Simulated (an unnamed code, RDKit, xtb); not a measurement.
# Isomers of C5H9FSSi, a sample narrowed down, part 2 of 2

Which of a sample of isomers of C5H9FSSi is the most stable in the gas at 298.15 K, and what are its properties? The sample is small against all isomers, and the most stable one of this formula need not be in it.

xtb, the unnamed code and PySCF; isolated molecules. The steps go on from the part before.

## (10) c126c at MP2/def2-TZVPP

The input, input.yaml:

```yaml
crystal:
  periodic: [false, false, false]
  atoms:
    - {symbol: C, position_ang: [-0.804739, 0.245566, 2.000417]}
    - {symbol: C, position_ang: [-0.182297, 0.280138, 0.809580]}
    - {symbol: C, position_ang: [0.535768, -0.858609, 0.255164]}
    - {symbol: C, position_ang: [1.193542, -0.917332, -0.930232]}
    - {symbol: C, position_ang: [1.305250, 0.216631, -1.918672]}
    - {symbol: F, position_ang: [1.727702, -3.593900, -0.165270]}
    - {symbol: S, position_ang: [4.129437, -2.131560, -1.536703]}
    - {symbol: Si, position_ang: [2.026451, -2.522388, -1.362513]}
    - {symbol: H, position_ang: [-0.798652, -0.658565, 2.617601]}
    - {symbol: H, position_ang: [-1.336466, 1.114639, 2.395150]}
    - {symbol: H, position_ang: [-0.211488, 1.204735, 0.225186]}
    - {symbol: H, position_ang: [0.531608, -1.756683, 0.883958]}
    - {symbol: H, position_ang: [0.937151, -0.090083, -2.913434]}
    - {symbol: H, position_ang: [0.741000, 1.109825, -1.617051]}
    - {symbol: H, position_ang: [2.359085, 0.511652, -2.059239]}
    - {symbol: H, position_ang: [1.538186, -3.154930, -2.615053]}
    - {symbol: H, position_ang: [4.406989, -3.260415, -2.230399]}
basis:
  gaussian:
    orbitals: def2-TZVPP
correlation:
  method: mp2
  frozen_orbitals: {S: 5, H: 0, Si: 5, C: 1, F: 1}
```

Started as:

```console
dft run input.yaml --threads 4 --pin off --max-ram 7830MiB --events-out events.jsonl --progress --plain --runs-dir runs
```

The log of the run:

```text
Warning: RAYON_NUM_THREADS=4 ignored (pool sized by the plan → 4); use --threads N
Functional definition: HF
  name "HF"
  exchange = exact_x
  correlation = 0
2340 factors; integrals over basis functions are off by at most 9.8e-4 eV
mean field evaluation 1: about -26680.0078 eV, gradient 4.5e1 eV
mean field evaluation 2: about -26680.4419 eV, gradient 4.5e1 eV
mean field evaluation 4: about -26685.9593 eV, gradient 5.8e0 eV
mean field evaluation 8: about -26686.0728 eV, gradient 3.7e-1 eV
mean field evaluation 16: about -26686.0737 eV, gradient 2.5e-6 eV
mean field -26686.07370259 eV, -980.6951200999 hartree, gradient 2.5e-6 eV, S^2 0.000000; 0 other end points of the search recorded, 0 dependent functions left out; unrestricted orbitals would lower it
16 core orbitals not correlated: weight in the atoms' cores, before any rotation towards them, 1.000 or more for the frozen orbitals, at most 0.000 for the correlated occupied ones
reference -26686.07370259 eV, -980.6951200999 hartree; 23, 23 occupied and 357, 357 virtual orbitals, 2340 factors
second order -37.07643842 eV of doubles, -0.00000000 eV of singles
Total energy: -26723.15014102 eV, -982.0576540806 hartree
```

Run time: 15 s. Hardware: 4 threads of Arm Neoverse V1, shared host; peak memory 1.6 GiB.

## (11) c016a at CCSD(T)/def2-SVP

The input, input.yaml:

```yaml
crystal:
  periodic: [false, false, false]
  atoms:
    - {symbol: C, position_ang: [0.719679, -1.728689, 0.500930]}
    - {symbol: C, position_ang: [-0.104235, -1.423572, -0.523427]}
    - {symbol: C, position_ang: [-0.332586, -0.056516, -1.109387]}
    - {symbol: C, position_ang: [0.190106, 1.096928, -0.247817]}
    - {symbol: C, position_ang: [1.625627, 0.867549, 0.219549]}
    - {symbol: F, position_ang: [-0.252173, -4.369256, 0.294533]}
    - {symbol: S, position_ang: [1.750384, -0.563856, 1.355696]}
    - {symbol: Si, position_ang: [0.887874, -3.497803, 1.075533]}
    - {symbol: H, position_ang: [0.652034, -3.616796, 2.538719]}
    - {symbol: H, position_ang: [2.215255, -4.067333, 0.724333]}
    - {symbol: H, position_ang: [-0.664443, -2.246517, -0.980833]}
    - {symbol: H, position_ang: [0.132775, -0.018424, -2.113470]}
    - {symbol: H, position_ang: [-1.413123, 0.077356, -1.290657]}
    - {symbol: H, position_ang: [0.140973, 2.037460, -0.821370]}
    - {symbol: H, position_ang: [-0.454696, 1.226531, 0.636711]}
    - {symbol: H, position_ang: [2.299495, 0.697806, -0.635576]}
    - {symbol: H, position_ang: [2.009798, 1.724792, 0.791254]}
basis:
  gaussian:
    orbitals: def2-SVP
correlation:
  method: ccsd_t
  frozen_orbitals: {S: 5, H: 0, Si: 5, C: 1, F: 1}
```

Started as:

```console
dft run input.yaml --threads 4 --pin off --max-ram 7830MiB --events-out events.jsonl --progress --plain --runs-dir runs
```

The log of the run (excerpt; [...] marks lines left out):

```text
Warning: RAYON_NUM_THREADS=4 ignored (pool sized by the plan → 4); use --threads N
Functional definition: HF
  name "HF"
[...]
1651 factors; integrals over basis functions are off by at most 1.2e-3 eV
[...]
mean field -26669.59422561 eV, -980.0895104910 hartree, gradient 2.1e-6 eV, S^2 0.000000; 0 other end points of the search recorded, 0 dependent functions left out; unrestricted orbitals would lower it
16 core orbitals not correlated: weight in the atoms' cores, before any rotation towards them, 1.000 or more for the frozen orbitals, at most 0.000 for the correlated occupied ones
reference -26669.59422561 eV, -980.0895104910 hartree; 23, 23 occupied and 126, 126 virtual orbitals, 1651 factors
second order -29.74571973 eV of doubles, -0.00000000 eV of singles
cycle   1  -30.79582761 eV  change    -1.1e0 eV  update   1.3e-1
[...]
cycle   9  -31.79313488 eV  change   -2.3e-5 eV  update   5.0e-5
perturbative correction -1.05163492 eV, -0.0386468707 hartree
Total energy: -26702.43899541 eV, -981.2965335182 hartree
```

Run time: 57 s. Hardware: 4 threads of Arm Neoverse V1, shared host; peak memory 1.8 GiB.

For c126c, c016a, c854c the log finds that unrestricted Hartree-Fock orbitals lie lower, a sign to watch the closed-shell reference there.

## (12) Putting it together

Energies in kcal/mol from c126c; G adds the thermal terms to the CCSD(T)/def2-SVP + MP2/def2-TZVPP - MP2/def2-SVP energy. The columns left of the relaxed level are at the tight-binding geometries.

```csv
label,SMILES,spin,GFN2-xTB,HF/STO-3G,r2SCAN-D4/def2-SVP,B3LYP-D3(BJ)/def2-SVP,HF/def2-SVP,MP2/def2-SVP,CCSD(T)/def2-SVP + MP2/def2-TZVPP - MP2/def2-SVP,G,share at equilibrium,T1
c126c,C=C/C=C(\C)[Si@H](F)S,singlet,0.0,0.0,0.0,0.0,0.0,0.0,0.0,0.0,100.0 %,0.011
c016a,F[SiH2]C1=CCCCS1,singlet,-12.1,-35.9,5.6,8.6,12.0,5.1,8.2,12.6,< 0.1 %,0.011
c854c,C/C=C(\[SiH2]F)C(C)=S,singlet,3.0,15.5,21.5,21.8,27.1,20.5,24.2,25.5,< 0.1 %,0.017
```

Lowest found: c126c, `C=C/C=C(\C)[Si@H](F)S`, a singlet. Bond lengths: C1–C2 1.344 Å, C2–C3 1.456 Å, C3–C4 1.357 Å, C4–C5 1.508 Å, C4–Si8 1.859 Å, F6–Si8 1.634 Å, S7–Si8 2.146 Å, C1–H9 1.095 Å, C1–H10 1.093 Å, C2–H11 1.094 Å, C3–H12 1.096 Å, C5–H13 1.104 Å, C5–H14 1.099 Å, C5–H15 1.103 Å, Si8–H16 1.486 Å, S7–H17 1.354 Å. Some angles: C1–C2–C3 123.1°, C2–C3–C4 127.3°, C3–C4–C5 125.2°, C3–C4–Si8 117.2°, C5–C4–Si8 117.6°, C4–Si8–F6 108.3°, C4–Si8–S7 107.5°, F6–Si8–S7 111.0°, C1–C2–H11 118.9°, C3–C2–H11 118.1°.

```xyz
17

C    -0.8047    0.2456    2.0004
C    -0.1823    0.2801    0.8096
C     0.5358   -0.8586    0.2552
C     1.1935   -0.9173   -0.9302
C     1.3053    0.2166   -1.9187
F     1.7277   -3.5939   -0.1653
S     4.1294   -2.1316   -1.5367
Si    2.0265   -2.5224   -1.3625
H    -0.7987   -0.6586    2.6176
H    -1.3365    1.1146    2.3952
H    -0.2115    1.2047    0.2252
H     0.5316   -1.7567    0.8840
H     0.9372   -0.0901   -2.9134
H     0.7410    1.1098   -1.6171
H     2.3591    0.5117   -2.0592
H     1.5382   -3.1549   -2.6151
H     4.4070   -3.2604   -2.2304
```

## (13) Results

This closing draws on all 2 parts.

```
                                 quantity                                                                     value
                   lowest structure found                                            C=C/C=C(\C)[Si@H](F)S, singlet
                            next finalist                      F[SiH2]C1=CCCCS1, singlet, 12.6 kcal/mol higher in G
share at equilibrium, among the finalists                                                                   100.0 %
                                   funnel  37 starts, 37 minima at GFN2-xTB, 12 screening runs, 3 relaxed, 3 ranked
```

In words: The lowest structure found is `C=C/C=C(\C)[Si@H](F)S`. The margin of 12.6 kcal/mol over the next finalist is beyond the usual error of the last level; it says nothing of structures that weren't ranked. r2SCAN-D4/def2-SVP, B3LYP-D3(BJ)/def2-SVP, HF/def2-SVP and MP2/def2-SVP already put its bonding pattern lowest among the structures in one piece; GFN2-xTB and HF/STO-3G favour the singlet F[SiH2]C1=CCCCS1. 7 minima inside the window were never screened. The search is not exhaustive (a finite list of starts, one conformer a finalist), so a lower isomer can't be ruled out. Only 14 drawn patterns were tried, so whole families of isomers are missing, and the result ranks this sample alone.
